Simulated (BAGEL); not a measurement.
# RI-MP2/def2-SVPD (density fitting with qzvpp-jkfit) run of ZnH2S (SMILES [SH][ZnH])

Aim: the energy change on altering one bond length of ZnH2S at RI-MP2/def2-SVPD (density fitting with qzvpp-jkfit), from 2 runs. 

The results are computed with BAGEL 1.2.2.

23 further runs of the same task are left out: 5 that didn't finish, 18 set aside as unsound or not needed.

### Step 1. The structure to begin with

The species is ZnH2S (4 atoms), meant as a singlet with charge 0. As SMILES, `[SH][ZnH]`. The coordinates come from a PBE0-D4/def2-TZVP relaxation.

Bond lengths: S1–Zn2 2.172 Å, S1–H3 1.345 Å, Zn2–H4 1.532 Å. Angles: S1–Zn2–H4 179.1°, Zn2–S1–H3 92.7°.

### Step 2. The energy at RI-MP2/def2-SVPD (density fitting with qzvpp-jkfit)

calc.json reads:

```json
{ "bagel": [

{
  "title": "molecule",
  "basis": "def2-svpd.json",
  "df_basis": "qzvpp-jkfit",
  "angstrom": true,
  "geometry": [
    { "atom": "S", "xyz": [   -0.078900,   -1.468800,    0.308900 ] },
    { "atom": "Zn", "xyz": [   -0.340600,    0.563600,   -0.412000 ] },
    { "atom": "H", "xyz": [    1.019100,   -1.144800,    1.014800 ] },
    { "atom": "H", "xyz": [   -0.544000,    1.989700,   -0.932000 ] }
  ]
},
{ "title": "hf" },
{ "title": "mp2", "ncore": 10 }

]}
```

The basis set def2-SVPD is read from a file made from the Basis Set Exchange's data (not shown).

On the command line:

```
$ BAGEL_NUM_THREADS=1 BAGEL calc.json > calc.out
```

Output:

```text
* using 1 threads per process

  ===============================================================
  ===============================================================

  *** Geometry ***

  { "atom" : "S", "xyz" : [     -0.149099,     -2.775630,      0.583736 ] },
  { "atom" : "Zn", "xyz" : [     -0.643641,      1.065050,     -0.778567 ] },
  { "atom" : "H", "xyz" : [      1.925820,     -2.163358,      1.917694 ] },
  { "atom" : "H", "xyz" : [     -1.028011,      3.759988,     -1.761225 ] },

  Number of auxiliary basis functions:      428

  Since a DF basis is specified, we compute 2- and 3-index integrals:
    o Being stored without compression. Storage requirement is 0.020 GB

  Number of basis functions:       77
  Number of electrons      :       48

    * METHOD: MOLECULE                             0.17

  *** RHF ***

  === Nuclear Repulsion ===
   142.0954233972

      * DIIS with orbital gradients will be used.

  === RHF iteration (def2-svpd.json) ===
      0      -2176.09840285          0.00956224           0.05
      1      -2176.14951663          0.00447099           0.05
      2      -2176.15844274          0.00124687           0.06
      3      -2176.15932107          0.00060333           0.05
      4      -2176.15949548          0.00009983           0.05
      5      -2176.15950346          0.00002545           0.05
      6      -2176.15950397          0.00000789           0.05
      7      -2176.15950401          0.00000174           0.05
      8      -2176.15950401          0.00000064           0.05
      9      -2176.15950401          0.00000028           0.05
     10      -2176.15950401          0.00000013           0.05
     11      -2176.15950401          0.00000004           0.05
     12      -2176.15950401          0.00000001           0.05
    * SCF iteration converged.

    * Permanent dipole moment:
           (   -0.168089,    -0.529012,     0.017582) a.u.

    * METHOD: HF                                   0.83

  *** RHF ***

  === Nuclear Repulsion ===
   142.0954233972

      * DIIS with orbital gradients will be used.

  === RHF iteration (def2-svpd.json) ===
      0      -2176.15950401          0.00000000           0.05
    * SCF iteration converged.

    * Permanent dipole moment:
           (   -0.168090,    -0.529012,     0.017581) a.u.

  === DF-MP2 calculation ===

    * freezing 10 orbitals
    * 3-index integral transformation done
    * assembly done

      MP2 correlation energy:   -0.5321305145      0.03

      MP2 total energy:       -2176.6916345250

    * METHOD: MP2                                  0.14

  ===============================================================
```

It took 2 s on 1 thread of Intel Xeon Platinum 8488C (Sapphire Rapids), shared host; peak memory 0.094 GiB.

### Step 3. The distorted shape at the same level

input.json reads:

```json
{ "bagel" : [

{
  "title" : "molecule",
  "basis" : "def2-svpd.json",
  "df_basis" : "qzvpp-jkfit",
  "angstrom" : true,
  "geometry" : [
    { "atom" : "S", "xyz" : [      -0.957300,      -1.728000,      -0.255820 ] },
    { "atom" : "Zn", "xyz" : [      -1.219000,       0.304400,      -0.976720 ] },
    { "atom" : "H", "xyz" : [       1.019100,      -1.144800,       1.014800 ] },
    { "atom" : "H", "xyz" : [      -1.422400,       1.730500,      -1.496720 ] }
  ]
},

{
  "title" : "hf",
  "charge" : 0
},

{
  "title" : "mp2",
  "charge" : 0,
  "ncore" : 10
}

]}
```

The basis set def2-SVPD is read from a file made from the Basis Set Exchange's data (not shown).

On the command line:

```
$ BAGEL_NUM_THREADS=1 BAGEL input.json > input.out
```

Output:

```text
* using 1 threads per process

  ===============================================================
  ===============================================================

  *** Geometry ***

  { "atom" : "S", "xyz" : [     -1.809035,     -3.265447,     -0.483430 ] },
  { "atom" : "Zn", "xyz" : [     -2.303576,      0.575233,     -1.845733 ] },
  { "atom" : "H", "xyz" : [      1.925820,     -2.163358,      1.917694 ] },
  { "atom" : "H", "xyz" : [     -2.687946,      3.270171,     -2.828391 ] },

  Number of auxiliary basis functions:      428

  Since a DF basis is specified, we compute 2- and 3-index integrals:
    o Being stored without compression. Storage requirement is 0.020 GB

  Number of basis functions:       77
  Number of electrons      :       48

    * METHOD: MOLECULE                             0.17

  *** RHF ***

  === Nuclear Repulsion ===
   137.9660047941

      * DIIS with orbital gradients will be used.

  === RHF iteration (def2-svpd.json) ===
      0      -2175.89018564          0.01267287           0.05
      1      -2175.95131873          0.01002667           0.05
      2      -2176.00494477          0.00139548           0.05
      3      -2176.00715921          0.00043049           0.05
      4      -2176.00733538          0.00014037           0.05
      5      -2176.00735518          0.00007118           0.05
      6      -2176.00735845          0.00002723           0.05
      7      -2176.00735910          0.00000309           0.05
      8      -2176.00735911          0.00000154           0.05
      9      -2176.00735911          0.00000076           0.05
     10      -2176.00735911          0.00000037           0.05
     11      -2176.00735911          0.00000019           0.05
     12      -2176.00735911          0.00000007           0.05
     13      -2176.00735911          0.00000003           0.05
     14      -2176.00735911          0.00000001           0.05
     15      -2176.00735911          0.00000000           0.05
    * SCF iteration converged.

    * Permanent dipole moment:
           (    0.037182,    -0.467450,     0.149291) a.u.

    * METHOD: HF                                   0.94

  *** RHF ***

  === Nuclear Repulsion ===
   137.9660047941

      * DIIS with orbital gradients will be used.

  === RHF iteration (def2-svpd.json) ===
      0      -2176.00735911          0.00000000           0.05
    * SCF iteration converged.

    * Permanent dipole moment:
           (    0.037183,    -0.467450,     0.149291) a.u.

  === DF-MP2 calculation ===

    * freezing 10 orbitals
    * 3-index integral transformation done
    * assembly done

      MP2 correlation energy:   -0.5499903792      0.03

      MP2 total energy:       -2176.5573494918

    * METHOD: MP2                                  0.14

  ===============================================================
```

Wall time 2 s (1 thread of Intel Xeon Platinum 8488C (Sapphire Rapids), shared host); peak memory 0.092 GiB.

### Step 4. Results

Level: RI-MP2/def2-SVPD (density fitting with qzvpp-jkfit), 10 core orbitals frozen.

| quantity | value |
| --- | --- |
| first shape: total energy | -2176.69163 Eh |
| first shape: correlation energy (10 core orbitals frozen) | -532.1 mEh |
| distorted shape: total energy | -2176.55735 Eh |
| distorted shape: correlation energy (10 core orbitals frozen) | -550.0 mEh |
| energy change with the S1–H3 bond stretched from 1.345 to 2.421 Å | 3.654 eV |

One bond (distorted shape) is far stretched, which a spin-restricted single reference describes badly; perturbation theory on it can break down and give far too much correlation. With the S1–H3 bond stretched from 1.345 to 2.421 Å the energy rises by 3.65 eV (84 kcal/mol). The first shape isn't relaxed at this level, so the change isn't measured from a minimum. A restricted reference can't describe the breaking bond well at this length.
